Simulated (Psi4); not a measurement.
# M06-2X/def2-SVP (core potential) run of InI3 (indium triiodide)

Aim: the energy change on altering one bond length of InI3 (indium triiodide) at M06-2X/def2-SVP (core potential), from 2 runs. 

The calculation is run with Psi4 1.11.

2 further runs of the same task are left out: 2 set aside as unsound or not needed. Runs told in other sessions of the task aren't counted.

## (1) The system as given

The species is InI3 (4 atoms), meant as a singlet with charge 0. As SMILES, `[I][In]([I])[I]`. The shape is that of a PBE0-D4/def2-TZVP optimisation.

Bond lengths: I1–In2 2.637 Å, In2–I3 2.637 Å, In2–I4 2.637 Å. Angles: I1–In2–I3 120.0°, I1–In2–I4 120.0°, I3–In2–I4 120.0°.

## (2) Energy and forces at M06-2X/def2-SVP (core potential)

job.dat reads:

```
memory 2200 mb

molecule system {
  0 1
  I     -0.247070     0.395470     2.595870
  In     0.000010    -0.000010    -0.000050
  I      1.245560    -2.145960    -0.894320
  I     -0.998500     1.750510    -1.701490
  symmetry c1
  no_reorient
  no_com
}

set basis def2-SVP
set puream true
set e_convergence 1e-09
set d_convergence 1e-08
set scf_type pk
set dft_radial_points 99
set dft_spherical_points 590

e, wfn = gradient("m06-2x", return_wfn=True)
```

Launch:

```bash
$ psi4 -n 1 job.dat job.out
```

job.out:

```text
[...]
    !!!  WARNING: ECP capability is in beta. Please check occupations closely.  !!!
[...]
  Running in c1 symmetry.
[...]
  Nuclear repulsion =  533.202809596718794
[...]
  Multiplicity = 1
[...]
  Nalpha       = 48
  Nbeta        = 48
[...]
    Number of basis functions: 104
[...]
   @RKS iter   1: -1082.79617397843845   -9.38113e+00   7.09218e-03 DIIS/ADIIS
[...]
   @RKS iter  11: -1083.11107311624710   -4.54747e-12   2.93500e-09 DIIS
[...]
    Orbital Energies [Eh]
    ---------------------
    Doubly Occupied:
       1A     -7.111527     2A     -7.111524     3A     -7.111523
       4A     -5.104695     5A     -5.104691     6A     -5.104690
       7A     -5.095888     8A     -5.095886     9A     -5.095885
      10A     -5.094800    11A     -5.094796    12A     -5.094794
      13A     -4.960391    14A     -3.340217    15A     -3.335288
      16A     -3.335287    17A     -2.073451    18A     -2.073446
      19A     -2.073438    20A     -2.070478    21A     -2.070476
      22A     -2.070461    23A     -2.069571    24A     -2.069562
      25A     -2.069558    26A     -2.062086    27A     -2.062080
      28A     -2.062078    29A     -2.062062    30A     -2.062059
      31A     -2.062055    32A     -0.961438    33A     -0.959295
      34A     -0.959294    35A     -0.956191    36A     -0.956188
[...]
  @RKS Final Energy: -1083.11107311624710
   => Energetics <=
    Nuclear Repulsion Energy =            533.2028095967187937
    One-Electron Energy =               -2952.7239280035341835
    Two-Electron Energy =                1376.7537651183017715
    DFT Exchange-Correlation Energy =     -40.3437198277336151
    Empirical Dispersion Energy =           0.0000000000000000
    VV10 Nonlocal Energy =                  0.0000000000000000
    Total Energy =                      -1083.1110731162470984
[...]
 Multipole Moments:
 ------------------------------------------------------------------------------------
     Multipole            Electronic (a.u.)      Nuclear  (a.u.)        Total (a.u.)
 ------------------------------------------------------------------------------------
 L = 1.  Multiply by 2.5417464519 to convert [e a0] to [Debye]
 Dipole X            :          0.0001299           -0.0000756            0.0000543
 Dipole Y            :         -0.0006349            0.0005480           -0.0000869
 Dipole Z            :         -0.0009753            0.0008504           -0.0001249
 Magnitude           :                                                    0.0001615
[...]
  -Total Gradient:
     Atom            X                  Y                   Z
    ------   -----------------  -----------------  -----------------
       1        0.000632049319    -0.001014566118    -0.006412331041
       2        0.000004757520    -0.000008049088    -0.000005819361
       3       -0.003095234149     0.005331927804     0.002284704843
       4        0.002506946258    -0.004393751417     0.004166050027
[...]
```

It took 84 s on 1 thread of Intel Xeon Platinum 8175M at 2.50GHz (Skylake/Cascade Lake), shared host; peak memory 0.98 GiB.

## (3) The distorted shape, same level

job.json reads:

```json
{
  "schema_name": "qcschema_input",
  "schema_version": 1,
  "molecule": {
    "schema_name": "qcschema_molecule",
    "schema_version": 2,
    "symbols": ["I", "In", "I", "I"],
    "geometry": [-0.81997106, 1.35564417, 5.15898256, -0.35305753, 0.60829528, 0.25340471, 2.35376727, -4.05527667, -1.69001987, -2.23996796, 3.91629866, -2.9618509],
    "molecular_charge": 0,
    "molecular_multiplicity": 1,
    "fix_symmetry": "c1",
    "fix_com": true,
    "fix_orientation": true
  },
  "driver": "gradient",
  "model": {
    "method": "m06-2x",
    "basis": "def2-SVP"
  },
  "keywords": {
    "puream": true,
    "e_convergence": 1e-09,
    "d_convergence": 1e-08,
    "scf_type": "pk",
    "dft_radial_points": 99,
    "dft_spherical_points": 590,
    "scf_properties": ["DIPOLE", "WIBERG_LOWDIN_INDICES", "MAYER_INDICES"]
  }
}
```

Launch:

```bash
$ psi4 --qcschema job.json -n 1 --memory 2200MB
```

stdout, shortened:

```text
[...]
    !!!  WARNING: ECP capability is in beta. Please check occupations closely.  !!!
[...]
  Running in c1 symmetry.
[...]
  Nuclear repulsion =  509.251284555751113
[...]
  Multiplicity = 1
[...]
  Nalpha       = 48
  Nbeta        = 48
[...]
    Number of basis functions: 104
[...]
   @RKS iter   1: -1082.74962766569024   -9.47426e+00   7.28354e-03 DIIS/ADIIS
[...]
   @RKS iter  12: -1083.09510861409035   -6.59384e-12   4.58118e-09 DIIS
[...]
  @RKS Final Energy: -1083.09510861409035
   => Energetics <=
    Nuclear Repulsion Energy =            509.2512845557511127
    One-Electron Energy =               -2904.6913841178807161
    Two-Electron Energy =                1352.6607560937993640
    DFT Exchange-Correlation Energy =     -40.3157651457602171
    Empirical Dispersion Energy =           0.0000000000000000
    VV10 Nonlocal Energy =                  0.0000000000000000
    Total Energy =                      -1083.0951086140903499
[...]
 Multipole Moments:
 ------------------------------------------------------------------------------------
     Multipole            Electronic (a.u.)      Nuclear  (a.u.)        Total (a.u.)
 ------------------------------------------------------------------------------------
 L = 1.  Multiply by 2.5417464519 to convert [e a0] to [Debye]
 Dipole X            :         24.7037365          -25.0685019           -0.3647654
 Dipole Y            :        -42.5623969           43.1908549            0.6284579
 Dipole Z            :        -17.7374881           17.9992937            0.2618055
 Magnitude           :                                                    0.7723699
[...]
  -Total Gradient:
     Atom            X                  Y                   Z
    ------   -----------------  -----------------  -----------------
       1       -0.000260998599     0.000512559112    -0.004851188080
       2       -0.018807099070     0.032402688716     0.013505270075
       3        0.017771610123    -0.030618628412    -0.012758467191
       4        0.001302277645    -0.002306608190     0.004100335176
[...]
```

The result, in JSON:

```text
{
 "driver": "gradient",
 "model": {
  "method": "m06-2x",
  "basis": "def2-SVP"
 },
 "success": true,
 "return_result": [-0.00026099859931660516, 0.0005125591123619107, -0.004851188080100002, -0.018807099070166245, 0.03240268871589564, 0.01350527007495858, 0.017771610122992963, -0.03061862841197955, -0.012758467190950664, 0.0013022776450871687, -0.002306608190449165, 0.004100335176304752],
 "properties": {
  "calcinfo_nbasis": 104,
  "calcinfo_nmo": 104,
  "calcinfo_nalpha": 48,
  "calcinfo_nbeta": 48,
  "calcinfo_natom": 4,
  "nuclear_repulsion_energy": 509.2512845557511,
  "return_energy": -1083.0951086140903,
  "return_gradient": [-0.00026099859931660516, 0.0005125591123619107, -0.004851188080100002, -0.018807099070166245, 0.03240268871589564, 0.01350527007495858, 0.017771610122992963, -0.03061862841197955, -0.012758467190950664, 0.0013022776450871687, -0.002306608190449165, 0.004100335176304752],
  "scf_one_electron_energy": -2904.6913841178807,
  "scf_two_electron_energy": 1352.6607560937994,
  "scf_xc_energy": -40.31576514576022,
  "scf_dipole_moment": [-0.36476537903358874, 0.6284579393018035, 0.26180552559653236],
  "scf_total_energy": -1083.0951086140903,
  "scf_total_gradient": [-0.00026099859931660516, 0.0005125591123619107, -0.004851188080100002, -0.018807099070166245, 0.03240268871589564, 0.01350527007495858, 0.017771610122992963, -0.03061862841197955, -0.012758467190950664, 0.0013022776450871687, -0.002306608190449165, 0.004100335176304752],
  "scf_iterations": 12
 }
}
```

Run time: 83 s. Hardware: 1 thread of Intel Xeon Platinum 8175M at 2.50GHz (Skylake/Cascade Lake), shared host; peak memory 0.95 GiB.

## (4) Results

At M06-2X/def2-SVP (core potential):

| quantity | value |
| --- | --- |
| first shape: total energy | -1083.11107 Eh |
| first shape: dipole moment | 0.00 D |
| first shape: HOMO energy | -8.95 eV |
| first shape: LUMO energy | -2.24 eV |
| first shape: HOMO–LUMO gap | 6.71 eV |
| first shape: largest force on an atom | 0.338 eV/Å |
| distorted shape: total energy | -1083.09511 Eh |
| distorted shape: dipole moment | 1.96 D |
| distorted shape: HOMO energy | -8.57 eV |
| distorted shape: LUMO energy | -3.11 eV |
| distorted shape: HOMO–LUMO gap | 5.46 eV |
| distorted shape: largest force on an atom | 2.048 eV/Å |
| energy change with the In2–I3 bond stretched from 2.637 to 3.033 Å | 0.434 eV |

With the In2–I3 bond stretched from 2.637 to 3.033 Å the energy rises by 0.43 eV (41.9 kJ/mol). The first shape isn't relaxed at this level, so the change isn't measured from a minimum. The largest force (first shape) is 0.34 eV/Å: the shape isn't a stationary point for this species at this level.
